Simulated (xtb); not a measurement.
**Two attempts at CH6F2GeSi (SMILES [CH3][GeH2][SiH](F)F)**

Aim: the energy of CH6F2GeSi at GFN2-xTB.

Program for the calculation: xtb 6.7.1.

## (1) The structure to begin with

The species is CH6F2GeSi (11 atoms), typed as a singlet with charge 0. SMILES: `[CH3][GeH2][SiH](F)F`. Geometry: a GFN2-xTB relaxation, a rough one for these elements and not checked as a minimum.

Bond lengths: C1–Ge2 1.970 Å, Ge2–Si3 2.319 Å, Si3–F4 1.601 Å, Si3–F5 1.601 Å, C1–H6 1.088 Å, C1–H7 1.087 Å, C1–H8 1.088 Å, Ge2–H9 1.505 Å, Ge2–H10 1.505 Å, Si3–H11 1.448 Å. Some angles: C1–Ge2–Si3 113.8°, Ge2–Si3–F4 109.6°, Ge2–Si3–F5 109.5°, F4–Si3–F5 100.6°, C1–Ge2–H9 108.6°, C1–Ge2–H10 108.8°, Si3–Ge2–H9 110.9°, Si3–Ge2–H10 110.9°, Ge2–C1–H6 110.4°, Ge2–C1–H7 111.5°.

## (2) First attempt

The input, detailed.inp:

```
$chrg 0
$spin 0
$end
```

The input, coord:

```
$coord
     -2.237114478116      2.192857092277      1.281801230334  c
      0.891591682860      0.178333454381      1.399077633628  ge
      1.568982909493     -2.248150478684     -2.185713927526  si
     -0.850357858820     -3.988966184689     -2.703631166502  f
      1.513557242258     -0.472223661283     -4.635025752176  f
     -3.870140205972      0.965102029108      1.052936499380  h
     -2.491093669265      3.292035189927      2.999429996790  h
     -2.190211475703      3.489209213770     -0.313581153120  h
      0.835636892310     -1.451139588361      3.730262678228  h
      3.086792035531      1.924024653788      1.873757938873  h
      3.742356925425     -3.881100617495     -2.499313977908  h
$end
```

Command:

```bash
$ xtb coord --gfn 2 --sp --iterations 8 --input detailed.inp -P 1 > coord.out 2> xtb.err
```

The program printed:

```text
* xtb version 6.7.1
   ID    Z sym.   atoms
    1    6 c      1
    2   32 ge     2
    3   14 si     3
    4    9 f      4, 5
    5    1 h      6-11

           -------------------------------------------------
          |                Calculation Setup                |
           -------------------------------------------------

          program call               : xtb coord --gfn 2 --sp --iterations 8 --input detailed.inp -P 1
          coordinate file            : coord
          omp threads                :                     1

           -------------------------------------------------
          |                 G F N 2 - x T B                 |
           -------------------------------------------------

[... 2 lines left out ...]
        zeta-weighting                 0.500000
[... 34 lines left out ...]
          :  -> SCF convergence          0.1000000E-05 Eh   :
          :  -> wf. convergence          0.1000000E-03 e    :
[... 12 lines left out ...]
   *** convergence criteria cannot be satisfied within 8 iterations ***
[... 1 line left out ...]
         #    Occupation            Energy/Eh            Energy/eV
      -------------------------------------------------------------
         1        2.0000           -0.8884607             -24.1762
       ...           ...                  ...                  ...
        10        2.0000           -0.5077654             -13.8170
        11        2.0000           -0.4888546             -13.3024
        12        2.0000           -0.4838360             -13.1658
[... 8 lines of this table left out ...]
        21                         -0.0736438              -2.0040
       ...                                ...                  ...
        36                          1.5700293              42.7227
      -------------------------------------------------------------
                  HL-Gap            0.1931879 Eh            5.2569 eV
             Fermi-level           -0.3091204 Eh           -8.4116 eV

 SCC (total)                   0 d,  0 h,  0 min,  0.008 sec
 SCC setup                      ...        0 min,  0.000 sec (  1.254%)
 Dispersion                     ...        0 min,  0.000 sec (  0.577%)
 classical contributions        ...        0 min,  0.000 sec (  0.234%)
 integral evaluation            ...        0 min,  0.002 sec ( 18.120%)
 iterations                     ...        0 min,  0.003 sec ( 41.410%)
 molecular gradient             ...        0 min,  0.003 sec ( 36.210%)
 printout                       ...        0 min,  0.000 sec (  2.089%)

########################################################################
[ERROR] Program stopped due to fatal error
-3- Single point calculation terminated
-2- xtb_calculator_singlepoint: Electronic structure method terminated
-1- scf: Self consistent charge iterator did not converge
########################################################################
```

Standard error:

```text
ERROR STOP
Error termination. Backtrace:
abnormal termination of xtb
```

It took 0.081 s on 1 thread of Intel Xeon at 2.50GHz (Skylake/Cascade Lake), shared host.

## (3) Reading the log

The run stopped without converging.

The log says `1- scf: Self consistent charge iterator did not converge`. In place of `xtb coord --gfn 2 --sp --iterations 8 --input detailed.inp -P 1 > coord.out 2> xtb.err` the sound input has `xtb --sp --iterations 12 -P 1 -- coord > out.txt 2> xtb.err`. 

## (4) Second attempt

coord is that of step 2.

Command:

```bash
$ xtb --sp --iterations 12 -P 1 -- coord > out.txt 2> xtb.err
```

The program printed:

```text
* xtb version 6.7.1
   ID    Z sym.   atoms
    1    6 c      1
    2   32 ge     2
    3   14 si     3
    4    9 f      4, 5
    5    1 h      6-11

           -------------------------------------------------
          |                Calculation Setup                |
           -------------------------------------------------

          program call               : xtb --sp --iterations 12 -P 1 -- coord
          coordinate file            : coord
          omp threads                :                     1

           -------------------------------------------------
          |                 G F N 2 - x T B                 |
           -------------------------------------------------

[... 2 lines left out ...]
        zeta-weighting                 0.500000
[... 34 lines left out ...]
          :  -> SCF convergence          0.1000000E-05 Eh   :
          :  -> wf. convergence          0.1000000E-03 e    :
[... 12 lines left out ...]
   *** convergence criteria satisfied after 12 iterations ***
[... 28 lines left out ...]
         :: total energy             -18.448902273440 Eh    ::
[... 64 lines left out ...]
Topologies differ in total number of bonds
Writing topology from bond orders to xtbtopo.mol

molecular dipole:
                 x           y           z       tot (Debye)
 q only:        0.294       0.155       0.645
   full:        0.171       0.194       0.564       1.577
molecular quadrupole (traceless):
                xx          xy          yy          xz          yz          zz
 q only:        3.816      -3.851       0.891      -1.133      -1.256      -4.707
  q+dip:        4.941      -4.905       1.437      -1.826      -1.770      -6.377
   full:        4.256      -4.574       1.435      -1.978      -1.258      -5.690

           -------------------------------------------------
          | TOTAL ENERGY              -18.448902273440 Eh   |
          | GRADIENT NORM               0.000663089763 Eh/α |
          | HOMO-LUMO GAP               5.252614971910 eV   |
           -------------------------------------------------

------------------------------------------------------------------------
------------------------------------------------------------------------
 total:
 * wall-time:     0 d,  0 h,  0 min,  0.050 sec
 *  cpu-time:     0 d,  0 h,  0 min,  0.048 sec
 * ratio c/w:     0.977 speedup
 SCF:
 * wall-time:     0 d,  0 h,  0 min,  0.021 sec
 *  cpu-time:     0 d,  0 h,  0 min,  0.020 sec
 * ratio c/w:     0.986 speedup
```

Standard error:

```text
normal termination of xtb
```

Wall time 0.099 s (1 thread of Intel Xeon at 2.50GHz (Skylake/Cascade Lake), shared host).

## (5) What came out

Level: GFN2-xTB.

```
                      quantity          value
                  total energy   -18.44890 Eh
                 dipole moment         1.58 D
                   HOMO energy      -11.04 eV
                   LUMO energy       -5.79 eV
                 HOMO–LUMO gap        5.25 eV
             dispersion energy  -16.57 kJ/mol
mean polarisability (D4 model)     77.7 bohr³
```

Mulliken charges run from -0.27 on F5 to +0.60 on Si3.
